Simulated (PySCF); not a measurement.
# doublet [C4H8O3]+: levels of theory compared

We compute a comparison of 6 runs (UB2PLYP/6-31G*, UB3LYP/6-31G*, UBHLYP/6-31G*, UCAM-B3LYP/6-31G*, UM06-2X/6-31G*, UPBE0/6-31G*) of doublet [C4H8O3]+. 

The calculation is run with PySCF 2.14.0.

1 further run of the same task is left out (set aside as unsound or not needed).

## (1) Starting point

The species is [C4H8O3]+ (15 atoms), meant as a doublet with charge +1. SMILES of the parent species: `COC1OCCO1`. The shape is that of a GFN2-xTB optimisation. This is one conformer, not always the lowest. That shape belongs to the parent species and isn't relaxed for this state.

Bond lengths: C1–O2 1.411 Å, O2–C3 1.395 Å, C3–O4 1.394 Å, O4–C5 1.419 Å, C5–C6 1.544 Å, C3–O7 1.377 Å, C6–O7 1.420 Å, C1–H8 1.087 Å, C1–H9 1.096 Å, C1–H10 1.094 Å, C3–H11 1.102 Å, C5–H12 1.091 Å, C5–H13 1.094 Å, C6–H14 1.090 Å, C6–H15 1.094 Å. Some angles: C1–O2–C3 113.9°, O2–C3–O4 112.0°, O2–C3–O7 109.0°, O4–C3–O7 106.8°, C3–O4–C5 106.2°, O4–C5–C6 104.0°, C5–C6–O7 103.7°, C3–O7–C6 106.0°, O2–C1–H8 106.0°, O2–C1–H9 110.7°.

## (2) A single-point energy at UB2PLYP/6-31G(d) (spherical functions) (run 1)

Input file input.py:

```python
from pyscf import gto, dft, mp

mol = gto.Mole()
mol.atom = '''
C      0.482830    -1.458910     1.746170
O     -0.175120    -1.154480     0.535480
C      0.610000    -0.440470    -0.369980
O      0.802070     0.880260     0.033330
C     -0.332180     1.602710    -0.420460
C     -0.942000     0.693030    -1.509310
O     -0.034430    -0.395820    -1.585920
H     -0.238460    -2.004700     2.349290
H      1.363980    -2.083030     1.560840
H      0.792330    -0.546250     2.264050
H      1.597900    -0.915650    -0.485470
H      0.020680     2.559920    -0.806060
H     -1.031680     1.767440     0.404300
H     -0.980360     1.159700    -2.493930
H     -1.935550     0.336250    -1.222340
'''
mol.max_memory = 1860
mol.charge = 1
mol.spin = 1
mol.verbose = 4
mol.basis = '6-31g*'
mol.build()

mf = dft.UKS(mol)
mf.xc = '0.53*HF + 0.47*B88, 0.73*LYP'
mf.grids.level = 5
mf.conv_tol = 1e-10
mf.kernel()
if not mf.converged:
    mf = mf.newton().run(mf.mo_coeff, mf.mo_occ)

pt = mp.MP2(mf, frozen=7).run()
energy = mf.e_tot + 0.27 * pt.e_corr
print('PT2 part  %.8f' % (0.27 * pt.e_corr))
print('E(%s) = %.9f' % ('B2PLYP', energy))
```

Command:

```console
$ OMP_NUM_THREADS=1 python input.py
```

Standard output:

```text
PySCF version 2.14.0

[... 66 lines left out ...]
WARN: HOMO -0.327256079936015 >= LUMO -0.327256079936016
[... 122 lines left out ...]
converged SCF energy = -381.783036316426  <S^2> = 0.76030297  2S+1 = 2.0102766
[... 1 line left out ...]
******** <class 'pyscf.mp.ump2.UMP2'> ********
nocc = (np.int64(21), np.int64(20)), nmo = (107, 107)
frozen orbitals 7
E(UMP2) = -383.045792707207  E_corr = -1.2627563907801
E(SCS-UMP2) = -383.006022348495  E_corr = -1.22298603206848
E_corr(same-spin) = -0.337294196385746
E_corr(oppo-spin) = -0.925462194394357
PT2 part  -0.34094423
E(B2PLYP) = -382.123980542
```

Run time: 4.6 min. Hardware: 1 thread of Intel Xeon Platinum 8175M at 2.50GHz (Skylake/Cascade Lake), shared host; peak memory 0.66 GiB.

## (3) A single-point energy at UB3LYP/6-31G(d) (spherical functions) (run 2)

Input file run.py:

```python
from pyscf import gto, dft

mol = gto.M(
    atom='''
C      0.912416    -2.756940     3.299783
O     -0.330929    -2.181651     1.011911
C      1.152733    -0.832368    -0.699161
O      1.515693     1.663450     0.062985
C     -0.627729     3.028683    -0.794554
C     -1.780122     1.309637    -2.852183
O     -0.065063    -0.747991    -2.996954
H     -0.450624    -3.788334     4.439515
H      2.577549    -3.936356     2.949560
H      1.497287    -1.032263     4.278434
H      3.019593    -1.730328    -0.917405
H      0.039080     4.837548    -1.523233
H     -1.949593     3.339978     0.764016
H     -1.852612     2.191515    -4.712845
H     -3.657659     0.635420    -2.309888
''',
    verbose=4,
    max_memory=1860,
    basis='6-31g*',
    spin=1,
    unit='bohr',
    charge=1,
)

calc0 = dft.UKS(mol)
calc0.xc = 'b3lyp'
calc0.conv_tol = 1e-10
calc0.grids.level = 5
calc0.kernel()
if not calc0.converged:
    calc0 = calc0.newton().run(calc0.mo_coeff, calc0.mo_occ)

e_tot = calc0.e_tot
print('E(%s) = %.9f' % ('B3LYP', e_tot))
```

Command:

```console
$ OMP_NUM_THREADS=1 python run.py
```

Standard output:

```text
PySCF version 2.14.0

[... 133 lines left out ...]
converged SCF energy = -382.530343962324  <S^2> = 0.75409039  2S+1 = 2.0040862
E(B3LYP) = -382.530343962
```

Run time: 2.1 min. Hardware: 1 thread of Intel Xeon Platinum 8175M at 2.50GHz (Skylake/Cascade Lake), shared host; peak memory 0.66 GiB.

## (4) The energy at UBHLYP/6-31G(d) (spherical functions) (run 3)

Input file start.xyz:

```xyz
15
C4H8O3
C      0.482830    -1.458910     1.746170
O     -0.175120    -1.154480     0.535480
C      0.610000    -0.440470    -0.369980
O      0.802070     0.880260     0.033330
C     -0.332180     1.602710    -0.420460
C     -0.942000     0.693030    -1.509310
O     -0.034430    -0.395820    -1.585920
H     -0.238460    -2.004700     2.349290
H      1.363980    -2.083030     1.560840
H      0.792330    -0.546250     2.264050
H      1.597900    -0.915650    -0.485470
H      0.020680     2.559920    -0.806060
H     -1.031680     1.767440     0.404300
H     -0.980360     1.159700    -2.493930
H     -1.935550     0.336250    -1.222340
```

Input file job.py:

```python
from pyscf import gto, dft

mol = gto.M(
    atom='start.xyz',
    spin=1,
    charge=1,
    verbose=3,
    basis='6-31g*',
    max_memory=1860,
)

mf = dft.UKS(mol, xc='bhandhlyp')
mf.grids.level = 5
mf.conv_tol = 1e-10
mf.kernel()
if not mf.converged:
    mf = mf.newton().run(mf.mo_coeff, mf.mo_occ)

e_final = mf.e_tot
print('E(%s) = %.9f' % ('BHLYP', e_final))
```

Command:

```console
$ OMP_NUM_THREADS=1 python job.py
```

Standard output:

```text
WARN: HOMO -0.336838495247705 >= LUMO -0.336838495247704

converged SCF energy = -382.301057571065  <S^2> = 0.76033209  2S+1 = 2.0103055
E(BHLYP) = -382.301057571
```

Run time: 3.6 min. Hardware: 1 thread of Intel Xeon Platinum 8175M at 2.50GHz (Skylake/Cascade Lake), shared host; peak memory 0.66 GiB.

Runs 4 to 5 aren't shown in full; the table further down has their settings and results.

## (5) A single-point energy at UPBE0/6-31G(d) (spherical functions) (run 6)

Input file job.py:

```python
from pyscf import gto, dft

mol = gto.M(
    atom='''
C      0.482830    -1.458910     1.746170
O     -0.175120    -1.154480     0.535480
C      0.610000    -0.440470    -0.369980
O      0.802070     0.880260     0.033330
C     -0.332180     1.602710    -0.420460
C     -0.942000     0.693030    -1.509310
O     -0.034430    -0.395820    -1.585920
H     -0.238460    -2.004700     2.349290
H      1.363980    -2.083030     1.560840
H      0.792330    -0.546250     2.264050
H      1.597900    -0.915650    -0.485470
H      0.020680     2.559920    -0.806060
H     -1.031680     1.767440     0.404300
H     -0.980360     1.159700    -2.493930
H     -1.935550     0.336250    -1.222340
''',
    basis='6-31g*',
    spin=1,
    charge=1,
    max_memory=1860,
    verbose=3,
)

mf = dft.UKS(mol, xc='pbe0')
mf.conv_tol = 1e-10
mf.grids.level = 5
mf.kernel()
if not mf.converged:
    mf = mf.newton().run(mf.mo_coeff, mf.mo_occ)

e_final = mf.e_tot
print('E(%s) = %.9f' % ('PBE0', e_final))
```

Command:

```console
$ OMP_NUM_THREADS=1 python job.py
```

Standard output:

```text
converged SCF energy = -382.106643620825  <S^2> = 0.75490202  2S+1 = 2.004896
E(PBE0) = -382.106643621
```

Run time: 2.3 min. Hardware: 1 thread of Intel Xeon Platinum 8175M at 2.50GHz (Skylake/Cascade Lake), shared host; peak memory 0.66 GiB.

## (6) Overview of the runs

```tsv
run	level	frozen core orbitals	energy (Eh)	HOMO energy (eV)	LUMO energy (eV)	⟨S²⟩	wall time
1	UB2PLYP/6-31G* (spherical functions)	7	-382.123981	-14.65	-10.45	0.760	4.6 min
2	UB3LYP/6-31G* (spherical functions)	–	-382.530344	-13.55	-11.69	0.754	2.1 min
3	UBHLYP/6-31G* (spherical functions)	–	-382.301058	-14.76	-10.90	0.760	3.6 min
4	UCAM-B3LYP/6-31G* (spherical functions)	–	-382.357460	-14.95	-10.69	0.756	5.3 min
5	UM06-2X/6-31G* (spherical functions)	–	-382.350511	-14.90	-11.09	0.757	5.6 min
6	UPBE0/6-31G* (spherical functions)	–	-382.106644	-13.73	-11.57	0.755	2.3 min
```

## (7) Results

```
                                 quantity          value
                      run 6: total energy  -382.10664 Eh
run 6: HOMO energy (highest over α and β)      -13.73 eV
 run 6: LUMO energy (lowest over α and β)      -11.57 eV
                              run 6: ⟨S²⟩          0.755
```

Totals of different functionals can't be ranked against each other. All runs together took 24 min, the longest 5.6 min.
